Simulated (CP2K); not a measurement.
**C2H6BN (SMILES CC1BN1): levels of theory compared**

We compute a comparison of 3 runs (GFN2-xTB, PM6, GFN0-xTB) of C2H6BN. 

The calculation is run with CP2K 2026.2.

2 further runs of the same task are left out: 2 set aside as unsound or not needed.

## Step 1: Starting point

The species is C2H6BN (10 atoms), meant as a singlet with charge 0. SMILES: `CC1BN1`. The shape is that of a PBE0-D4/def2-TZVP optimisation.

Bond lengths: C1–C2 1.507 Å, C2–B3 1.564 Å, C2–N4 1.468 Å, B3–N4 1.343 Å, C1–H5 1.096 Å, C1–H6 1.094 Å, C1–H7 1.093 Å, C2–H8 1.092 Å, B3–H9 1.184 Å, N4–H10 1.003 Å. Some angles: C1–C2–B3 123.9°, C1–C2–N4 118.5°, B3–C2–N4 52.5°, C2–B3–N4 60.1°, C2–N4–B3 67.4°, C1–C2–H8 113.5°, B3–C2–H8 119.4°, N4–C2–H8 114.5°, C2–C1–H5 112.0°, C2–C1–H6 110.3°.

## Step 2: Energy and forces at GFN2-xTB (run 1)

The input, gas.inp:

```
&GLOBAL
 PROJECT_NAME gas
 RUN_TYPE ENERGY_FORCE
 PRINT_LEVEL MEDIUM
&END
&FORCE_EVAL
 METHOD Quickstep
 &DFT
  &QS
   METHOD XTB
   EPS_DEFAULT 1.0E-10
   &XTB
    GFN_TYPE TBLITE
    &TBLITE
     METHOD GFN2
    &END
    CHECK_ATOMIC_CHARGES F
   &END
  &END
  &POISSON
   PERIODIC NONE
   POISSON_SOLVER ANALYTIC
  &END
  ! SCF settings
  &SCF
   SCF_GUESS MOPAC
   EPS_SCF 1.0E-07
   MAX_SCF 99
   ADDED_MOS 2
   &DIAGONALIZATION
    ALGORITHM STANDARD
   &END
   &MIXING
    METHOD DIRECT_P_MIXING
    ALPHA 0.4
   &END
  &END
  &PRINT
   &MOMENTS
    PERIODIC F
    REFERENCE COM
    MAX_MOMENT 1
   &END
   &MO ON
    ENERGIES T
    OCCUPATION_NUMBERS T
    NDIGITS 6
    &EACH
     QS_SCF 0
    &END
    ADD_LAST NUMERIC
   &END
   &HIRSHFELD OFF
   &END
  &END
 &END
 ! structure
 &SUBSYS
  &CELL
   ABC 15.9 15.1 16.1
   PERIODIC NONE
  &END
  &COORD
   C     -0.871700     0.715400    -0.584800
   C     -0.193900    -0.495100     0.002500
   B      0.728800    -0.451600     1.264200
   N      1.273100    -0.527900     0.038400
   H     -0.847600     0.709100    -1.680400
   H     -1.921700     0.746400    -0.281000
   H     -0.397800     1.639500    -0.244000
   H     -0.661100    -1.438800    -0.287800
   H      0.968600    -0.379500     2.421400
   H      2.006400    -0.568700    -0.645400
  &END
  &TOPOLOGY
   &CENTER_COORDINATES
   &END
  &END
 &END
 &PRINT
  &FORCES ON
  &END
 &END
&END
```

On the command line:

```bash
$ OMP_NUM_THREADS=1 cp2k.psmp -i gas.inp -o gas.out
```

Output:

```text
CP2K| version string:                                       CP2K version 2026.2
[...]
 GLOBAL| Method name                                                        CP2K
[...]
 GLOBAL| Run type                                                   ENERGY_FORCE
[...]
                             - Atoms:                                         10
[...]
                             - Spherical basis functions:                     22
[...]
 Number of electrons:                                                         22
[...]
  *** SCF run converged in    17 steps ***
[...]
  Fermi energy:                                                -0.21093011171905
[...]
 ENERGY| Total FORCE_EVAL ( QS ) energy [hartree]            -11.466490776924436
 FORCES| Atomic forces [hartree/bohr]
 FORCES|   Atom     x               y               z               |f|
 FORCES|      1 -3.44122174E-03  5.99121181E-03 -4.85859198E-03   8.44645145E-03
 FORCES|      2  7.75661016E-03 -4.71365079E-03  9.35938301E-03   1.30376975E-02
 FORCES|      3 -3.82973554E-04  2.58964186E-03  1.45888901E-02   1.48218969E-02
 FORCES|      4 -1.22233375E-03  1.91167032E-04 -1.80619497E-03   2.18928867E-03
 FORCES|      5  3.80272057E-04 -5.98513182E-04  1.98870213E-03   2.11134105E-03
 FORCES|      6  2.84916497E-03 -1.02197281E-03 -1.42647501E-04   3.03026695E-03
 FORCES|      7 -1.54888515E-04 -3.02967901E-03 -2.00884289E-04   3.04027957E-03
 FORCES|      8  1.79208657E-04  1.69737133E-03 -3.77191394E-03   4.14011110E-03
 FORCES|      9 -2.36887860E-03 -1.14259445E-03 -1.45756384E-02   1.48110210E-02
 FORCES|     10 -3.59495969E-03  3.70182067E-05 -5.81104159E-04   3.64181103E-03
 FORCES| Sum    -1.76508114E-16 -1.00546199E-16 -1.74881810E-16
 FORCES| Total atomic force                                       2.68045332E-16
[...]
```

Run time: 0.44 s. Hardware: 1 thread of Arm Neoverse N1, shared host; peak memory 0.14 GiB.

## Step 3: Energy and forces at PM6 (run 2)

The input, gas.inp:

```
&GLOBAL
   PROJECT_NAME gas
   RUN_TYPE ENERGY_FORCE
   PRINT_LEVEL MEDIUM
&END

&FORCE_EVAL
   METHOD QS
   &DFT
      CHARGE 0
      MULTIPLICITY 1
      &QS
         METHOD PM6
         EPS_DEFAULT 1.0E-10
         &SE
            &COULOMB
               CUTOFF [angstrom] 50
               RC_RANGE [angstrom] 0
            &END
            &EXCHANGE
               CUTOFF [angstrom] 50
               RC_RANGE [angstrom] 0
            &END
         &END
      &END
      &POISSON
         PERIODIC NONE
         POISSON_SOLVER ANALYTIC
      &END
      &SCF
         SCF_GUESS ATOMIC
         EPS_SCF 1.0E-08
         MAX_SCF 80
         ADDED_MOS 2
         &DIAGONALIZATION
            ALGORITHM STANDARD
         &END
         &MIXING
            METHOD DIRECT_P_MIXING
            ALPHA 0.4
         &END
      &END
      &PRINT
         &MOMENTS
            PERIODIC F
            REFERENCE COM
            MAX_MOMENT 1
         &END
         &MO ON
            ENERGIES T
            OCCUPATION_NUMBERS T
            NDIGITS 6
            &EACH
               QS_SCF 0
            &END
            ADD_LAST NUMERIC
         &END
         &HIRSHFELD OFF
         &END
      &END
   &END
   &SUBSYS
      &CELL
         ABC [angstrom] 11.9 11.1 12.1
         PERIODIC NONE
      &END
      &COORD
         C     -0.871700     0.715400    -0.584800
         C     -0.193900    -0.495100     0.002500
         B      0.728800    -0.451600     1.264200
         N      1.273100    -0.527900     0.038400
         H     -0.847600     0.709100    -1.680400
         H     -1.921700     0.746400    -0.281000
         H     -0.397800     1.639500    -0.244000
         H     -0.661100    -1.438800    -0.287800
         H      0.968600    -0.379500     2.421400
         H      2.006400    -0.568700    -0.645400
      &END
      &TOPOLOGY
         &CENTER_COORDINATES
         &END
      &END
   &END
   &PRINT
      &FORCES ON
      &END
   &END
&END
```

On the command line:

```bash
$ OMP_NUM_THREADS=1 cp2k.psmp -i gas.inp -o gas.out
```

Output:

```text
CP2K| version string:                                       CP2K version 2026.2
[...]
 GLOBAL| Method name                                                        CP2K
[...]
 GLOBAL| Run type                                                   ENERGY_FORCE
[...]
                             - Atoms:                                         10
[...]
                             - Spherical basis functions:                     22
[...]
 Number of electrons:                                                         22
[...]
     1 P_Mix/Diag. 0.40E+00    0.0     0.83410473       -14.0890776378 -1.41E+01
[...]
    30 DIIS/Diag.  0.89E-08    0.0     8.6301E-09       -20.6051686280  0.00E+00
  *** SCF run converged in    30 steps ***
  Core-core repulsion energy [eV]:                           1344.25727002713552
  Core Hamiltonian energy [eV]:                              -884.86271049491495
  Two-electron integral energy [eV]:                        -2040.17942499530227
  Electronic energy [eV]:                                   -1904.95242299256643
  Total energy [eV]:                                         -560.69515296543057
  Atomic reference energy [eV]:                               561.53480902298270
  Heat of formation [kcal/mol]:                                19.36293021164456
[...]
 SE_DIPOLE| Moment [Debye]         -0.63243987      -0.14449218       1.02982889
 SE_DIPOLE| Derivative [a.u.]       0.00000000       0.00000000       0.00000000
 ENERGY| Total FORCE_EVAL ( QS ) energy [hartree]            -20.605168627994516
[...]
```

Wall time 0.45 s (1 thread of Arm Neoverse N1, shared host); peak memory 0.14 GiB.

## Step 4: Energy and forces at GFN0-xTB (run 3)

The input, job.py:

```python
import numpy as np
from ase import Atoms
from ase.calculators.cp2k import CP2K

atoms = Atoms(['C', 'C', 'B', 'N', 'H', 'H', 'H', 'H', 'H', 'H'],
              positions=[(-0.871700, 0.715400, -0.584800),
                         (-0.193900, -0.495100, 0.002500),
                         (0.728800, -0.451600, 1.264200),
                         (1.273100, -0.527900, 0.038400),
                         (-0.847600, 0.709100, -1.680400),
                         (-1.921700, 0.746400, -0.281000),
                         (-0.397800, 1.639500, -0.244000),
                         (-0.661100, -1.438800, -0.287800),
                         (0.968600, -0.379500, 2.421400),
                         (2.006400, -0.568700, -0.645400)])
atoms.set_cell([13.9, 13.1, 14.1])
atoms.center()
template = """
&FORCE_EVAL
 METHOD Quickstep
 &DFT
  &QS
   METHOD XTB
   EPS_DEFAULT 1.0E-10
   &XTB
    GFN_TYPE 0
    CHECK_ATOMIC_CHARGES F
   &END XTB
  &END QS
  ! isolated system
  &POISSON
   PERIODIC NONE
   POISSON_SOLVER ANALYTIC
  &END POISSON
  &SCF
   SCF_GUESS ATOMIC
   EPS_SCF 1.0E-07
   MAX_SCF 150
   ADDED_MOS 4
   &DIAGONALIZATION
    ALGORITHM STANDARD
   &END DIAGONALIZATION
   &MIXING
    METHOD DIRECT_P_MIXING
    ALPHA 0.4
   &END MIXING
   &SMEAR ON
    METHOD FERMI_DIRAC
    ELECTRONIC_TEMPERATURE [K] 300
   &END SMEAR
  &END SCF
  ! extra output
  &PRINT
   &MOMENTS
    PERIODIC F
    REFERENCE COM
    MAX_MOMENT 1
   &END MOMENTS
   &MO ON
    ENERGIES T
    OCCUPATION_NUMBERS T
    NDIGITS 6
    &EACH
     QS_SCF 0
    &END EACH
    ADD_LAST NUMERIC
   &END MO
   &HIRSHFELD OFF
   &END HIRSHFELD
  &END PRINT
 &END DFT
 &SUBSYS
 &END SUBSYS
&END FORCE_EVAL
"""
calculator = CP2K(command="cp2k.psmp -s", label="qs", inp=template, basis_set=None, basis_set_file=None, potential_file=None, pseudo_potential=None, xc=None, cutoff=None, max_scf=None, charge=None, uks=False,
            force_eval_method=None, print_level="LOW", poisson_solver=None, stress_tensor=False)
atoms.calc = calculator
e = atoms.get_potential_energy()
f = atoms.get_forces()
print(f"energy = {e:.6f} eV")
print("forces (eV/angstrom):")
for s, v in zip(atoms.get_chemical_symbols(), f):
    print(f"{s:2s} {v[0]:10.5f} {v[1]:10.5f} {v[2]:10.5f}")
```

On the command line:

```bash
$ OMP_NUM_THREADS=1 python job.py
```

Output:

```text
energy = -321.496850 eV
forces (eV/angstrom):
C    -0.03302    0.19780   -0.09852
C     0.12651   -0.31083    0.33681
B    -0.13398    0.16844    0.96107
N     0.49474    0.00818   -0.56330
H     0.06116   -0.05302    0.07533
H     0.08699   -0.09112    0.03497
H     0.04819   -0.10680   -0.00207
H     0.11878    0.22542   -0.05931
H    -0.28026   -0.05381   -0.76575
H    -0.48911    0.01574    0.08075
```

qs.out:

```text
CP2K| version string:                                       CP2K version 2026.2
 CP2K| Input file name                                                    qs.inp

[... 19 lines left out ...]
 *** WARNING in qs_kind_types.F:2330 :: Information provided in the input ***
[... 53 lines left out ...]
  SRB Correction energy:                                       -0.03140613232806
[... 5 lines left out ...]
  Total energy:                                               -11.81479234321643
[... 5 lines left out ...]
 TB_DIPOLE| Derivative [a.u.]       0.00000000       0.00000000       0.00000000
[... 38 lines left out ...]
 -------------------------------------------------------------------------------
```

It took 1.3 s on 1 thread of Arm Neoverse N1, shared host; peak memory 0.14 GiB.

## Step 5: The series

```tsv
run	level	SCF convergence threshold	iteration cap	energy (Eh)	dipole moment (D)	HOMO energy (eV)	LUMO energy (eV)	wall time
1	GFN2-xTB	1e-07	99	-11.466491	0.40	-10.06	-4.84	0.44 s
2	PM6	1e-08	80	-20.605169	1.22	-9.96	1.36	0.45 s
3	GFN0-xTB	1e-07	150	-11.814792	1.48	-11.46	-5.81	1.3 s
```

## Step 6: Summary of results

```
                                        quantity         value
                             run 3: total energy  -11.81479 Eh
run 3: dipole moment (from atomic charges alone)        1.48 D
                              run 3: HOMO energy     -11.46 eV
                              run 3: LUMO energy      -5.81 eV
                            run 3: HOMO–LUMO gap       5.65 eV
                        run 3: dispersion energy  -5.16 kJ/mol
```

In words: The dipole moment (its size) runs from 0.40 D (GFN2-xTB) to 1.48 D (GFN0-xTB). Some of these are taken from atomic charges alone. The HOMO–LUMO gap runs from 5.22 eV (GFN2-xTB) to 11.32 eV (PM6). Force-field and semi-empirical energies have zeros of their own, so their totals don't compare. All runs together took 2.2 s, the longest 1.3 s.
